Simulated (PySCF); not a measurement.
# TcBr₄N−: ligand-field states

Aim: compute the ligand-field states of TcBr₄N− (`[N]#[Tc-]([Br])([Br])([Br])[Br]`).

Computed with PySCF 2.14.0 and routines of our own; the level stands in each step. Atoms count from 0.

## Step 1: The starting structure

6 atoms, charge -1, states of the metal's open shell are computed; geometry from: GFN2-xTB, shaken.

## Step 2: Relaxing the molecule at PBE0-D3(BJ)/def2-SVP

Job settings and geometry (Å):

```
{"job": {"xc": "PBE0", "basis": "def2-SVP", "d3": "d3bj", "grid": 1, "maxiter": 45, "kind": "geom"}, "charge": -1, "metal": "Tc", "open_shell": "d1"}
Tc     0.000350     0.003700     0.037510
N     -0.017270    -0.011900     1.732360
Br     2.420700     0.032880    -0.452040
Br    -0.023950     2.426790    -0.431980
Br    -2.414440    -0.022320    -0.454260
Br     0.024870    -2.438160    -0.459900
```

On the command line:

```console
$ OMP_NUM_THREADS=1 python lf_run.py task.json out
```

This one command runs all jobs of the session in turn.

Output:

```text
step   0  E = -10429.91181261  max force = 0.117108
step   1  E = -10429.92236926  max force = 0.058592
step   2  E = -10429.92293007  max force = 0.008439
step   3  E = -10429.92495092  max force = 0.005675
step   4  E = -10429.92449197  max force = 0.021961
step   5  E = -10429.92506857  max force = 0.009218
step   6  E = -10429.92512115  max force = 0.006487
step   7  E = -10429.92511020  max force = 0.006182
step   8  E = -10429.92518862  max force = 0.001338
step   9  E = -10429.92520604  max force = 0.000484
step  10  E = -10429.92520972  max force = 0.000251
optimisation converged
```

Run time: 15 min. Hardware: 1 thread of Arm Neoverse N1, shared host; peak memory 1.1 GiB.

Relaxation path: (the energy doesn't fall at every step)

```
step  energy from step 0 (eV)  largest force component (eV/Å)
   0                   0.0000                          6.0219
   1                  -0.2873                          3.0129
   2                  -0.3025                          0.4340
   3                  -0.3575                          0.2918
   4                  -0.3450                          1.1293
   5                  -0.3607                          0.4740
   6                  -0.3621                          0.3336
   7                  -0.3618                          0.3179
   8                  -0.3640                          0.0688
   9                  -0.3645                          0.0249
  10                  -0.3646                          0.0129
```

Distances of close pairs at the start and the end, largest changes first:

```
   bond  before (Å)  after (Å)  change (Å)
 Tc0–N1       1.695      1.585      -0.110
Tc0–Br4       2.464      2.502      +0.038
Tc0–Br3       2.468      2.503      +0.034
Tc0–Br2       2.470      2.502      +0.033
Tc0–Br5       2.492      2.503      +0.010
```

The end geometry stands in the next job.

```
                         at the end point                value
  point group (found at 0.08 Å tolerance)                  C4v
rotational constants (GHz, main isotopes)  0.497, 0.497, 0.269
                                     ⟨S²⟩                0.765
```

## Step 3: Ligand-field states: state-averaged CASSCF in dichloromethane

Job settings and geometry (Å):

```
{"job": {"kind": "lf", "basis": {"metal": "x2c-TZVPall", "ligand": "x2c-SVPall"}, "nevpt": true, "solvent": "dichloromethane"}, "charge": -1, "metal": "Tc", "open_shell": "d1"}
Tc     0.000000     0.000000     0.000000
N     -0.000000    -0.000000     1.585355
Br     2.437528     0.000000    -0.566376
Br    -0.000000     2.437528    -0.566376
Br    -2.437528     0.000000    -0.566376
Br     0.000000    -2.437528    -0.566376
```

With the program's defaults for keys left out, this is: state-averaged CASSCF of the metal d shell, SC-NEVPT2 on the averaged canonical orbitals, state-interaction spin-orbit coupling.

Output:

```text
basis functions 205, electrons 191, active (1e, 5o)
stage 1: DIIS on the effective Fock matrix, level shift 0.30
cycle   1  E = -14749.4860104349  dE = -1.475e+04  max|g| = 1.640e+00
cycle   2  E = -14749.9251045188  dE = -4.391e-01  max|g| = 9.759e-01
cycle   3  E = -14752.5274190963  dE = -2.602e+00  max|g| = 4.792e-01
cycle   4  E = -14751.3019098943  dE =  1.226e+00  max|g| = 6.973e-01
cycle   5  E = -14751.7101015687  dE = -4.082e-01  max|g| = 2.404e-01
cycle   6  E = -14751.8239043933  dE = -1.138e-01  max|g| = 3.266e-01
cycle   7  E = -14751.8265725332  dE = -2.668e-03  max|g| = 5.120e-01
cycle   8  E = -14751.7665659819  dE =  6.001e-02  max|g| = 7.936e-01
cycle   9  E = -14752.2506922013  dE = -4.841e-01  max|g| = 8.874e-01
cycle  10  E = -14752.3609584561  dE = -1.103e-01  max|g| = 1.103e+00
cycle  11  E = -14752.3309298512  dE =  3.003e-02  max|g| = 1.214e+00
...
cycle  42  E = -14753.6037640143  dE = -1.684e-02  max|g| = 5.043e-02
cycle  43  E = -14753.6054849957  dE = -1.721e-03  max|g| = 6.175e-02
cycle  44  E = -14753.6072716648  dE = -1.787e-03  max|g| = 3.075e-02
cycle  45  E = -14753.6077066974  dE = -4.350e-04  max|g| = 9.405e-03
cycle  46  E = -14753.6078650204  dE = -1.583e-04  max|g| = 2.189e-03
cycle  47  E = -14753.6078722627  dE = -7.242e-06  max|g| = 7.910e-04
cycle  48  E = -14753.6078749094  dE = -2.647e-06  max|g| = 5.682e-04
cycle  49  E = -14753.6078752331  dE = -3.237e-07  max|g| = 1.837e-04
cycle  50  E = -14753.6078753364  dE = -1.033e-07  max|g| = 8.130e-05
cycle  51  E = -14753.6078753513  dE = -1.487e-08  max|g| = 2.215e-05
cycle  52  E = -14753.6078753531  dE = -1.801e-09  max|g| = 8.296e-06
converged average energy = -14753.6078753531

 mult deg   label        CASSCF/cm-1   NEVPT2/cm-1
   2   1   2B2                 0.0           0.0
   2   1   2B1             22529.1       28823.0
   2   2   2E              24989.2       37234.3
   2   1   2A1             41390.6       52046.0

spin-orbit levels / cm-1
      0.00  x2  2B2 1.00
  28830.46  x2  2B1 1.00
  36937.18  x2  2E 1.00
  37553.29  x2  2E 1.00
  52084.13  x2  2A1 1.00
```

Run time: 2 min. Hardware: 1 thread of Arm Neoverse N1, shared host; peak memory 0.86 GiB.

Warnings kept with the result: an active orbital is not mainly the metal shell.

An active orbital is only 37 % metal, under the run's own bar for a metal shell, so levels, ζ, ground spin and magnetism of this run may not be those of the metal's shell and are not read here.

## Step 4: Ligand-field states: state-averaged CASSCF (basis x2c-TZVPall) in dichloromethane

Job settings and geometry (Å):

```
{"job": {"kind": "lf", "basis": "x2c-TZVPall", "nevpt": true, "solvent": "dichloromethane"}, "charge": -1, "metal": "Tc", "open_shell": "d1"}
Tc     0.000000     0.000000     0.000000
N     -0.000000    -0.000000     1.585355
Br     2.437528     0.000000    -0.566376
Br    -0.000000     2.437528    -0.566376
Br    -2.437528     0.000000    -0.566376
Br     0.000000    -2.437528    -0.566376
```

Method: state-averaged CASSCF of the metal d shell, SC-NEVPT2 on the averaged canonical orbitals, state-interaction spin-orbit coupling.

Output:

```text
basis functions 286, electrons 191, active (1e, 5o)
stage 1: DIIS on the effective Fock matrix, level shift 0.30
cycle   1  E = -14751.1677609057  dE = -1.475e+04  max|g| = 1.694e+00
cycle   2  E = -14751.5213602191  dE = -3.536e-01  max|g| = 1.306e+00
cycle   3  E = -14754.5673746780  dE = -3.046e+00  max|g| = 5.039e-01
cycle   4  E = -14754.0479193508  dE =  5.195e-01  max|g| = 5.623e-01
cycle   5  E = -14754.1557155760  dE = -1.078e-01  max|g| = 5.324e-01
cycle   6  E = -14754.6915793892  dE = -5.359e-01  max|g| = 6.663e-01
cycle   7  E = -14754.9934455968  dE = -3.019e-01  max|g| = 6.729e-01
cycle   8  E = -14755.1523655149  dE = -1.589e-01  max|g| = 5.819e-01
cycle   9  E = -14755.2369732512  dE = -8.461e-02  max|g| = 4.471e-01
cycle  10  E = -14755.2872760070  dE = -5.030e-02  max|g| = 3.118e-01
cycle  11  E = -14755.3116586073  dE = -2.438e-02  max|g| = 1.666e-01
...
cycle  61  E = -14755.5094573633  dE = -1.723e-05  max|g| = 1.180e-03
cycle  62  E = -14755.5094612939  dE = -3.931e-06  max|g| = 4.468e-04
cycle  63  E = -14755.5094622454  dE = -9.515e-07  max|g| = 4.365e-04
cycle  64  E = -14755.5094626048  dE = -3.594e-07  max|g| = 1.667e-04
cycle  65  E = -14755.5094626934  dE = -8.861e-08  max|g| = 8.306e-05
cycle  66  E = -14755.5094627220  dE = -2.857e-08  max|g| = 8.601e-05
cycle  67  E = -14755.5094627333  dE = -1.128e-08  max|g| = 4.589e-05
cycle  68  E = -14755.5094627361  dE = -2.829e-09  max|g| = 3.817e-05
cycle  69  E = -14755.5094627384  dE = -2.285e-09  max|g| = 1.674e-05
cycle  70  E = -14755.5094627388  dE = -4.493e-10  max|g| = 1.540e-05
cycle  71  E = -14755.5094627392  dE = -3.347e-10  max|g| = 6.170e-06
converged average energy = -14755.5094627392

 mult deg   label        CASSCF/cm-1   NEVPT2/cm-1
   2   1   2B2                 0.0           0.0
   2   1   2B1             22487.0       28237.1
   2   2   2E              25273.1       36459.5
   2   1   2A1             41306.1       50531.2

spin-orbit levels / cm-1
      0.00  x2  2B2 1.00
  28245.36  x2  2B1 1.00
  36159.01  x2  2E 1.00
  36782.91  x2  2E 1.00
  50571.14  x2  2A1 1.00
```

It took 4.9 min on 1 thread of Arm Neoverse N1, shared host; peak memory 1.2 GiB.

Warnings kept with the result: an active orbital is not mainly the metal shell.

An active orbital is only 35 % metal, under the run's own bar for a metal shell, so levels, ζ, ground spin and magnetism of this run may not be those of the metal's shell and are not read here.

## Step 5: Summary of results

```
                            quantity                 value
                         point group                   C4v
rotational constants (main isotopes)  0.50, 0.50, 0.27 GHz
```

**Reading.** Over 10 steps the energy fell by 0.365 eV; of the close pairs, Tc0–N1 changed most, 1.695 to 1.585 Å. Steps 3, 4 are set aside: its active space failed the test for the metal's shell.
